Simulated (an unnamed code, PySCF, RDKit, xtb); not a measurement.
# Isomers of C2H11NOSi2, a sample narrowed down, part 4 of 4

Which of a sample of isomers of C2H11NOSi2 is the most stable in the gas at 298.15 K, and what are its properties? The sample is small against all isomers, and the most stable one of this formula need not be in it.

xtb, the unnamed code and PySCF; isolated molecules.

**14. Electronic excitations (TD-PBE0/def2-SVPD)**

An in-house driver calls PySCF's response routines at TD-PBE0/def2-SVPD; it has no typed input.

Output:

```text
coarse grid: 14392 points
cycle   1  E = -790.8552969002  dE =  2.756e-01  |g| = 7.641e-01  |ddm| = 5.829e+00
cycle   2  E = -790.6362300687  dE =  2.191e-01  |g| = 1.289e+00  |ddm| = 2.450e+00
cycle   3  E = -790.9691954112  dE = -3.330e-01  |g| = 1.186e-01  |ddm| = 1.580e+00
cycle   4  E = -790.9715750673  dE = -2.380e-03  |g| = 6.088e-02  |ddm| = 2.518e-01
cycle   5  E = -790.9723833838  dE = -8.083e-04  |g| = 1.269e-02  |ddm| = 7.224e-02
cycle   6  E = -790.9724197779  dE = -3.639e-05  |g| = 3.481e-03  |ddm| = 2.091e-02
cycle   7  E = -790.9724226118  dE = -2.834e-06  |g| = 3.865e-04  |ddm| = 4.934e-03
final grid: 127560 points
cycle   8  E = -791.0739617971  dE = -1.725e-05  |g| = 8.716e-03  |ddm| = 8.833e-02
cycle   9  E = -791.0739390583  dE =  2.274e-05  |g| = 1.358e-02  |ddm| = 2.448e-02
cycle  10  E = -791.0739785662  dE = -3.951e-05  |g| = 1.301e-03  |ddm| = 1.562e-02
cycle  11  E = -791.0739789492  dE = -3.831e-07  |g| = 1.357e-04  |ddm| = 1.733e-03
cycle  12  E = -791.0739789532  dE = -3.997e-09  |g| = 5.919e-05  |ddm| = 3.664e-04
cycle  13  E = -791.0739789539  dE = -6.908e-10  |g| = 2.303e-05  |ddm| = 1.030e-04
converged SCF energy = -791.0739789539

Static polarisability (au): isotropic 89.827, principal 79.636 87.962 101.883

Singlet excitations
state   eV       nm        f      main configurations
  1   6.1288    202.3   0.03856   H->L 0.73, H->L+1 0.23
  2   6.5531    189.2   0.02604   H->L+1 0.69, H->L 0.25
  3   7.1247    174.0   0.02096   H->L+2 0.68, H->L+4 0.15
  4   7.2036    172.1   0.00312   H-1->L 0.90
  5   7.2524    171.0   0.01984   H->L+3 0.87
  6   7.3287    169.2   0.01012   H->L+5 0.52, H->L+4 0.23, H->L+2 0.21
  7   7.4122    167.3   0.00274   H->L+4 0.54, H->L+5 0.32
  8   7.5543    164.1   0.01807   H->L+6 0.70, H->L+7 0.10

Triplet excitations (Tamm-Dancoff, eV): 5.8651 6.1797 6.8787
```

The roots found:

```tsv
excited state	energy (eV)	strength
1	6.129	0.0386
2	6.553	0.0260
3	7.125	0.0210
4	7.204	0.0031
5	7.252	0.0198
6	7.329	0.0101
7	7.412	0.0027
8	7.554	0.0181
```

**15. NMR shieldings (GIAO PBE0/pcSseg-1)**

An in-house driver calls PySCF's response routines at GIAO PBE0/pcSseg-1; it has no typed input.

Output:

```text
coarse grid: 14392 points
cycle   1  E = -791.1857908978  dE =  3.180e-01  |g| = 8.107e-01  |ddm| = 3.551e+00
cycle   2  E = -790.9703362234  dE =  2.155e-01  |g| = 1.326e+00  |ddm| = 1.683e+00
cycle   3  E = -791.3053618091  dE = -3.350e-01  |g| = 1.279e-01  |ddm| = 1.214e+00
cycle   4  E = -791.3080248926  dE = -2.663e-03  |g| = 6.047e-02  |ddm| = 1.349e-01
cycle   5  E = -791.3087788975  dE = -7.540e-04  |g| = 1.300e-02  |ddm| = 5.211e-02
cycle   6  E = -791.3088118305  dE = -3.293e-05  |g| = 3.882e-03  |ddm| = 1.329e-02
cycle   7  E = -791.3088151782  dE = -3.348e-06  |g| = 4.949e-04  |ddm| = 2.939e-03
final grid: 127560 points
cycle   8  E = -791.3503241851  dE = -1.471e-05  |g| = 9.596e-03  |ddm| = 1.788e-02
cycle   9  E = -791.3502996703  dE =  2.451e-05  |g| = 1.472e-02  |ddm| = 1.714e-02
cycle  10  E = -791.3503429272  dE = -4.326e-05  |g| = 1.391e-03  |ddm| = 1.076e-02
cycle  11  E = -791.3503433303  dE = -4.031e-07  |g| = 1.750e-04  |ddm| = 1.076e-03
cycle  12  E = -791.3503433367  dE = -6.348e-09  |g| = 5.142e-05  |ddm| = 1.775e-04
cycle  13  E = -791.3503433371  dE = -4.250e-10  |g| = 2.291e-05  |ddm| = 5.064e-05
converged SCF energy = -791.3503433371

GIAO shielding tensors (ppm)
atom      isotropic    diamagn.    paramagn.     s11        s22        s33       span
  0 C      162.083     246.477     -84.393    143.423    158.217    184.610     41.187
  1 C      142.579     246.512    -103.933    120.511    138.510    168.716     48.206
  2 N      201.002     324.198    -123.195    169.676    199.237    234.094     64.417
  3 O      286.572     401.180    -114.609    242.040    261.809    355.866    113.826
  4 Si     386.434     879.777    -493.343    361.464    398.079    399.759     38.294
  5 Si     393.259     878.933    -485.674    350.058    360.296    469.422    119.364
  6 H       30.107      28.696       1.412     26.547     28.493     35.282      8.735
  7 H       30.245      28.928       1.316     26.644     28.600     35.491      8.847
  8 H       30.181      28.830       1.352     26.002     27.172     37.370     11.367
  9 H       28.595      34.208      -5.614     23.673     29.656     32.456      8.783
 10 H       28.056      33.780      -5.725     21.865     28.586     33.716     11.852
 11 H       30.183      33.794      -3.611     23.306     29.340     37.901     14.595
 12 H       26.581      27.640      -1.059     22.558     25.094     32.091      9.533
 13 H       26.579      29.852      -3.273     22.574     25.604     31.560      8.985
 14 H       26.277      31.755      -5.477     22.778     25.738     30.317      7.539
 15 H       26.357      27.786      -1.429     23.140     24.425     31.506      8.366
 16 H       26.266      29.113      -2.847     23.264     24.605     30.928      7.664
```

Isotropic shieldings, averaged over atoms that the bond graph makes equivalent (absolute, not shifts):

```tsv
atoms	shielding (ppm)
C1	162.1
C2	142.6
N3	201.0
O4	286.6
Si5	386.4
Si6	393.3
H7, H8, H9	30.18
H10, H11	28.33
H12	30.18
H13, H14	26.58
H15, H16, H17	26.30
```

**16. The cation at the same geometry (PBE0/def2-SVPD)**

File input.yaml:

```yaml
crystal:
  periodic: [false, false, false]
  atoms:
    - {symbol: C, position_ang: [-0.604617, -2.493377, 0.966596]}
    - {symbol: C, position_ang: [-0.162180, -1.177622, 0.349205]}
    - {symbol: "N", position_ang: [1.088123, -1.285196, -0.372586]}
    - {symbol: O, position_ang: [2.374191, 1.194346, -0.845383]}
    - {symbol: Si, position_ang: [2.486030, -0.314514, -0.138992]}
    - {symbol: Si, position_ang: [1.391202, 1.906533, -1.974963]}
    - {symbol: H, position_ang: [0.155327, -2.868515, 1.668709]}
    - {symbol: H, position_ang: [-0.752733, -3.262171, 0.190653]}
    - {symbol: H, position_ang: [-1.556690, -2.379892, 1.507802]}
    - {symbol: H, position_ang: [-0.033205, -0.423954, 1.144816]}
    - {symbol: H, position_ang: [-0.967462, -0.783796, -0.300915]}
    - {symbol: H, position_ang: [1.072000, -1.951782, -1.136871]}
    - {symbol: H, position_ang: [3.629992, -1.039165, -0.759807]}
    - {symbol: H, position_ang: [2.680417, -0.071397, 1.316677]}
    - {symbol: H, position_ang: [-0.027817, 1.940420, -1.502290]}
    - {symbol: H, position_ang: [1.864953, 3.301877, -2.194715]}
    - {symbol: H, position_ang: [1.435578, 1.165600, -3.274316]}
basis:
  gaussian: {orbitals: def2-SVPD}
total_charge: 1
magnetization: {spin_polarized: true, initial_magnetization: 1}
hamiltonian: {xc: pbe0}
```

Run with:

```bash
dft run input.yaml --threads 4 --pin off --max-ram 7830MiB --events-out events.jsonl --progress --plain --runs-dir runs
```

Output, cut to the lines that bear on the results:

```text
Warning: RAYON_NUM_THREADS=4 ignored (pool sized by the plan → 4); use --threads N
[... 2 set-up lines as earlier in the session ...]
[...]
1892 factors; their error is unknown
[...]
mean field -21517.20100380 eV, -790.7425520070 hartree, gradient 2.0e-5 eV, S^2 0.755920; 5 other end points of the search recorded, 0 dependent functions left out
reference -21517.20104912 eV, -790.7425536724 hartree; 33, 32 occupied and 186, 187 virtual orbitals, 1892 factors
Total energy: -21517.20104912 eV, -790.7425536724 hartree
```

Run time: 16 s. Hardware: 4 threads of Arm Neoverse V1, shared host; peak memory 0.97 GiB.

Difference from the parent: 9.02 eV.

**17. The anion at the same geometry (PBE0/def2-SVPD)**

File input.yaml:

```yaml
basis:
  gaussian:
    orbitals: def2-SVPD
crystal:
  periodic: [false, false, false]
  atoms:
    - symbol: C
      position_ang: [-0.604617, -2.493377, 0.966596]
    - symbol: C
      position_ang: [-0.162180, -1.177622, 0.349205]
    - symbol: "N"
      position_ang: [1.088123, -1.285196, -0.372586]
    - symbol: O
      position_ang: [2.374191, 1.194346, -0.845383]
    - symbol: Si
      position_ang: [2.486030, -0.314514, -0.138992]
    - symbol: Si
      position_ang: [1.391202, 1.906533, -1.974963]
    - symbol: H
      position_ang: [0.155327, -2.868515, 1.668709]
    - symbol: H
      position_ang: [-0.752733, -3.262171, 0.190653]
    - symbol: H
      position_ang: [-1.556690, -2.379892, 1.507802]
    - symbol: H
      position_ang: [-0.033205, -0.423954, 1.144816]
    - symbol: H
      position_ang: [-0.967462, -0.783796, -0.300915]
    - symbol: H
      position_ang: [1.072000, -1.951782, -1.136871]
    - symbol: H
      position_ang: [3.629992, -1.039165, -0.759807]
    - symbol: H
      position_ang: [2.680417, -0.071397, 1.316677]
    - symbol: H
      position_ang: [-0.027817, 1.940420, -1.502290]
    - symbol: H
      position_ang: [1.864953, 3.301877, -2.194715]
    - symbol: H
      position_ang: [1.435578, 1.165600, -3.274316]
scf:
  lower_state_search: off
hamiltonian:
  xc: {name: PBE0}
total_charge: -1
magnetization:
  spin_polarized: true
  initial_magnetization: 1
```

Run with:

```bash
dft run input.yaml --threads 4 --pin off --max-ram 7830MiB --events-out events.jsonl --progress --plain --runs-dir runs
```

Output, cut to the lines that bear on the results:

```text
Warning: RAYON_NUM_THREADS=4 ignored (pool sized by the plan → 4); use --threads N
[... 2 set-up lines as earlier in the session ...]
[...]
1892 factors; their error is unknown
[...]
mean field -21524.79168721 eV, -791.0215044770 hartree, gradient 3.9e-6 eV, S^2 0.750844; 0 other end points of the search recorded, 0 dependent functions left out
reference -21524.79174386 eV, -791.0215065591 hartree; 34, 33 occupied and 185, 186 virtual orbitals, 1892 factors
Total energy: -21524.79174386 eV, -791.0215065591 hartree
Checks for a lower state left out: stability, starts, cluster_reference, orbital_swaps, neighbouring_geometries, increment
```

It took 9.6 s on 4 threads of Arm Neoverse V1, shared host; peak memory 0.84 GiB.

Parent less the species with the added electron: -1.42 eV. The extra electron isn't bound at this geometry, so the number measures the basis, not the molecule.

**18. The triplet at the same geometry (PBE0/def2-SVPD)**

File input.yaml:

```yaml
basis:
  gaussian:
    orbitals: def2-SVPD
crystal:
  periodic: [false, false, false]
  atoms:
    - {symbol: C, position_ang: [-0.604617, -2.493377, 0.966596]}
    - {symbol: C, position_ang: [-0.162180, -1.177622, 0.349205]}
    - {symbol: "N", position_ang: [1.088123, -1.285196, -0.372586]}
    - {symbol: O, position_ang: [2.374191, 1.194346, -0.845383]}
    - {symbol: Si, position_ang: [2.486030, -0.314514, -0.138992]}
    - {symbol: Si, position_ang: [1.391202, 1.906533, -1.974963]}
    - {symbol: H, position_ang: [0.155327, -2.868515, 1.668709]}
    - {symbol: H, position_ang: [-0.752733, -3.262171, 0.190653]}
    - {symbol: H, position_ang: [-1.556690, -2.379892, 1.507802]}
    - {symbol: H, position_ang: [-0.033205, -0.423954, 1.144816]}
    - {symbol: H, position_ang: [-0.967462, -0.783796, -0.300915]}
    - {symbol: H, position_ang: [1.072000, -1.951782, -1.136871]}
    - {symbol: H, position_ang: [3.629992, -1.039165, -0.759807]}
    - {symbol: H, position_ang: [2.680417, -0.071397, 1.316677]}
    - {symbol: H, position_ang: [-0.027817, 1.940420, -1.502290]}
    - {symbol: H, position_ang: [1.864953, 3.301877, -2.194715]}
    - {symbol: H, position_ang: [1.435578, 1.165600, -3.274316]}
magnetization:
  spin_polarized: true
  initial_magnetization: 2
hamiltonian:
  xc: {name: PBE0}
```

Run with:

```bash
dft run input.yaml --threads 4 --pin off --max-ram 7830MiB --events-out events.jsonl --progress --plain --runs-dir runs
```

Output, cut to the lines that bear on the results:

```text
Warning: RAYON_NUM_THREADS=4 ignored (pool sized by the plan → 4); use --threads N
[... 2 set-up lines as earlier in the session ...]
[...]
1892 factors; their error is unknown
[...]
mean field -21520.34673207 eV, -790.8581553887 hartree, gradient 2.7e-5 eV, S^2 2.005367; 5 other end points of the search recorded, 0 dependent functions left out
reference -21520.34680166 eV, -790.8581579461 hartree; 34, 32 occupied and 185, 187 virtual orbitals, 1892 factors
Total energy: -21520.34680166 eV, -790.8581579461 hartree
```

It took 16 s on 4 threads of Arm Neoverse V1, shared host; peak memory 0.98 GiB.

It lies 5.87 eV above the singlet.

**19. What came out**

The summary covers parts 1 to 4.

| quantity | value |
| --- | --- |
| lowest structure found | CCN[SiH2]O[SiH3], singlet |
| next finalist | CN(C)[SiH2]O[SiH3], singlet, 6.8 kcal/mol higher in G |
| share at equilibrium, among the finalists | 100.0 % |
| funnel | 53 starts, 52 minima at GFN2-xTB, 12 screening runs, 5 relaxed, 3 ranked |
| dipole moment (PBE0/def2-SVPD) | 1.79 D |
| HOMO energy (PBE0/def2-SVPD) | -7.10 eV |
| LUMO energy (PBE0/def2-SVPD) | 0.20 eV |
| HOMO–LUMO gap (PBE0/def2-SVPD) | 7.29 eV |
| lowest excitation (TD-PBE0/def2-SVPD) | 6.13 eV (f = 0.039) |
| lowest triplet excitation, same level, Tamm-Dancoff | 5.87 eV |
| vertical ionisation energy | 9.02 eV |
| vertical electron affinity | -1.42 eV (unbound: the value depends on the basis) |
| vertical triplet less singlet | +5.87 eV |

In words: The search ends on `CCN[SiH2]O[SiH3]`. The margin of 6.8 kcal/mol over the next finalist is beyond the usual error of the last level; it says nothing of structures that weren't ranked. GFN2-xTB, r2SCAN-D4/def2-SVP, PBE0-D3(BJ)/def2-SVP, HF/def2-SVP and MP2/def2-SVP already put its bonding pattern lowest among the structures in one piece; HF/STO-3G favours the singlet CCO[SiH2]N[SiH3] (c026b, not a finalist). 7 minima inside the window were never screened. Lowest found is not proven lowest: the search is finite, and each finalist counts with one conformer. Only 14 drawn patterns were tried, so whole families of isomers are missing, and the result ranks this sample alone. The lowest isomer need not be the one that is made and kept in a bottle, which depends on barriers.
